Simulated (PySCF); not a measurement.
# doublet CH4Se+: levels of theory compared

Aim: a comparison of 6 runs (UB3LYP/6-31G*, U-r2SCAN/def2-SVPD, UB2PLYP/def2-SVPD, UM06-2X/def2-SVPD, UM06-L/def2-SVPD, UPBE0/def2-SVPD) of doublet CH4Se+. Input form: a Python script.

The calculation is run with PySCF 2.14.0.

2 further runs of the same task are left out: 2 set aside as unsound or not needed. Runs told in other sessions of the task aren't counted.

### Step 1. Starting point

CH4Se+: 6 atoms, total charge +1, spin state doublet. SMILES of the parent species: `C[SeH]`. Geometry: relaxed at PBE0-D4/def2-TZVP. That shape belongs to the parent species and isn't relaxed for this state.

Bond lengths: C1–Se2 1.949 Å, C1–H3 1.087 Å, C1–H4 1.089 Å, C1–H5 1.088 Å, Se2–H6 1.468 Å. Angles: C1–Se2–H6 95.4°, Se2–C1–H3 110.6°, Se2–C1–H4 106.0°, Se2–C1–H5 110.6°, H3–C1–H4 109.3°, H3–C1–H5 110.9°, H4–C1–H5 109.3°.

### Step 2. The energy at UB3LYP/6-31G(d) (spherical functions) (run 1)

run.py

```python
from pyscf import gto, dft

molecule = gto.M(
    atom='''
C     -0.134400    -0.353500    -0.393800
Se     0.854300     0.256800     1.170700
H     -1.197900    -0.413200    -0.174800
H      0.243900    -1.350000    -0.617200
H      0.051300     0.300400    -1.242700
H      0.182800     1.559600     1.257800
''',
    basis='6-31g*',
    charge=1,
    max_memory=1860,
    spin=1,
    verbose=3,
)

mf = dft.UKS(molecule)
mf.xc = 'b3lyp'
mf.grids.level = 5
mf.conv_tol = 1e-10
mf.kernel()
if not mf.converged:
    mf = mf.newton().run(mf.mo_coeff, mf.mo_occ)

e_final = mf.e_tot
print(f'total energy: {e_final:.8f} hartree')
```

The run is started by

```bash
OMP_NUM_THREADS=1 python run.py
```

Output:

```text
converged SCF energy = -2441.46608402145  <S^2> = 0.75279253  2S+1 = 2.0027906
total energy: -2441.46608402 hartree
```

It took 12 s on 1 thread of Arm Neoverse V2, shared host; peak memory 0.32 GiB.

### Step 3. The energy at U-r2SCAN/def2-SVPD (run 2)

mol.xyz

```xyz
6

C     -0.134400    -0.353500    -0.393800
Se     0.854300     0.256800     1.170700
H     -1.197900    -0.413200    -0.174800
H      0.243900    -1.350000    -0.617200
H      0.051300     0.300400    -1.242700
H      0.182800     1.559600     1.257800
```

input.py

```python
from pyscf import gto, dft

system = gto.M(
    atom='mol.xyz',
    charge=1,
    max_memory=1860,
    basis='def2-svpd',
    verbose=3,
    spin=1,
)

ks = dft.UKS(system, xc='r2scan')
ks.conv_tol = 1e-10
ks.grids.level = 5
ks.kernel()
if not ks.converged:
    ks = ks.newton().run(ks.mo_coeff, ks.mo_occ)

etot = ks.e_tot
print(f'total energy: {etot:.8f} hartree')
```

The run is started by

```bash
OMP_NUM_THREADS=1 python input.py
```

Output:

```text
WARN: HOMO -0.263656602997936 >= LUMO -0.263656602997937

converged SCF energy = -2441.37655615834  <S^2> = 0.7551486  2S+1 = 2.005142
total energy: -2441.37655616 hartree
```

It took 55 s on 1 thread of Arm Neoverse V2, shared host; peak memory 0.52 GiB.

### Step 4. A single-point energy at UB2PLYP/def2-SVPD (run 3)

geometry.xyz

```xyz
6

C     -0.134400    -0.353500    -0.393800
Se     0.854300     0.256800     1.170700
H     -1.197900    -0.413200    -0.174800
H      0.243900    -1.350000    -0.617200
H      0.051300     0.300400    -1.242700
H      0.182800     1.559600     1.257800
```

job.py

```python
from pyscf import gto, dft, mp

system = gto.M(
    atom='geometry.xyz',
    max_memory=1860,
    basis='def2-svpd',
    charge=1,
    spin=1,
    verbose=4,
)

calc0 = dft.UKS(system)
calc0.xc = '0.53*HF + 0.47*B88, 0.73*LYP'
calc0.conv_tol = 1e-10
calc0.grids.level = 5
calc0.kernel()
if not calc0.converged:
    calc0 = calc0.newton().run(calc0.mo_coeff, calc0.mo_occ)

pt = mp.MP2(calc0, frozen=10).run()
etot = calc0.e_tot + 0.27 * pt.e_corr
print('PT2 part  %.8f' % (0.27 * pt.e_corr))
print(f'total energy: {etot:.8f} hartree')
```

The run is started by

```bash
OMP_NUM_THREADS=1 python job.py
```

Output:

```text
PySCF version 2.14.0

[... 57 lines left out ...]
WARN: HOMO -0.263345988341331 >= LUMO -0.26334598834133
[... 50 lines left out ...]
converged SCF energy = -2440.84945225093  <S^2> = 0.75586022  2S+1 = 2.0058517
[... 1 line left out ...]
******** <class 'pyscf.mp.ump2.UMP2'> ********
nocc = (np.int64(12), np.int64(11)), nmo = (83, 83)
frozen orbitals 10
E(UMP2) = -2441.29734282771  E_corr = -0.447890576786373
E(SCS-UMP2) = -2441.2842218726  E_corr = -0.434769621674149
E_corr(same-spin) = -0.118498927464807
E_corr(oppo-spin) = -0.329391649321567
PT2 part  -0.12093046
total energy: -2440.97038271 hartree
```

Run time: 26 s. Hardware: 1 thread of Arm Neoverse V2, shared host; peak memory 0.48 GiB.

Runs 4 to 5 aren't shown in full; the table further down has their settings and results.

### Step 5. A single-point energy at UPBE0/def2-SVPD (run 6)

input.py

```python
from pyscf import gto, dft

mol = gto.Mole()
mol.atom = '''
C     -0.134400    -0.353500    -0.393800
Se     0.854300     0.256800     1.170700
H     -1.197900    -0.413200    -0.174800
H      0.243900    -1.350000    -0.617200
H      0.051300     0.300400    -1.242700
H      0.182800     1.559600     1.257800
'''
mol.spin = 1
mol.charge = 1
mol.verbose = 3
mol.max_memory = 1860
mol.basis = 'def2-svpd'
mol.build()

mf = dft.UKS(mol)
mf.xc = 'pbe0'
mf.conv_tol = 1e-10
mf.grids.level = 5
mf.kernel()
if not mf.converged:
    mf = mf.newton().run(mf.mo_coeff, mf.mo_occ)

e_final = mf.e_tot
print('E(%s) = %.9f' % ('PBE0', e_final))
```

The run is started by

```bash
OMP_NUM_THREADS=1 python input.py
```

Output:

```text
WARN: HOMO -0.266442065249217 >= LUMO -0.26644206524922

converged SCF energy = -2441.07500739285  <S^2> = 0.75411675  2S+1 = 2.0041125
E(PBE0) = -2441.075007393
```

It took 25 s on 1 thread of Arm Neoverse V2, shared host; peak memory 0.48 GiB.

### Step 6. Overview of the runs

```
run                                level  frozen core orbitals   energy (Eh)  HOMO energy (eV)  LUMO energy (eV)   ⟨S²⟩  wall time
  1  UB3LYP/6-31G* (spherical functions)                     –  -2441.466084            -15.06            -11.76  0.753       12 s
  2                   U-r2SCAN/def2-SVPD                     –  -2441.376556            -14.48            -12.11  0.755       55 s
  3                    UB2PLYP/def2-SVPD                    10  -2440.970383            -16.58             -9.88  0.756       26 s
  4                    UM06-2X/def2-SVPD                     –  -2441.406753            -16.49            -10.13  0.756       56 s
  5                     UM06-L/def2-SVPD                     –  -2441.327567            -14.26            -12.27  0.754       55 s
  6                      UPBE0/def2-SVPD                     –  -2441.075007            -15.40            -11.38  0.754       25 s
```

### Step 7. What came out

| quantity | value |
| --- | --- |
| run 6: total energy | -2441.07501 Eh |
| run 6: HOMO energy (highest over α and β) | -15.40 eV |
| run 6: LUMO energy (lowest over α and β) | -11.38 eV |
| run 6: ⟨S²⟩ | 0.754 |

In words: Totals of different functionals can't be ranked against each other. All runs together took 3.8 min, the longest 56 s.
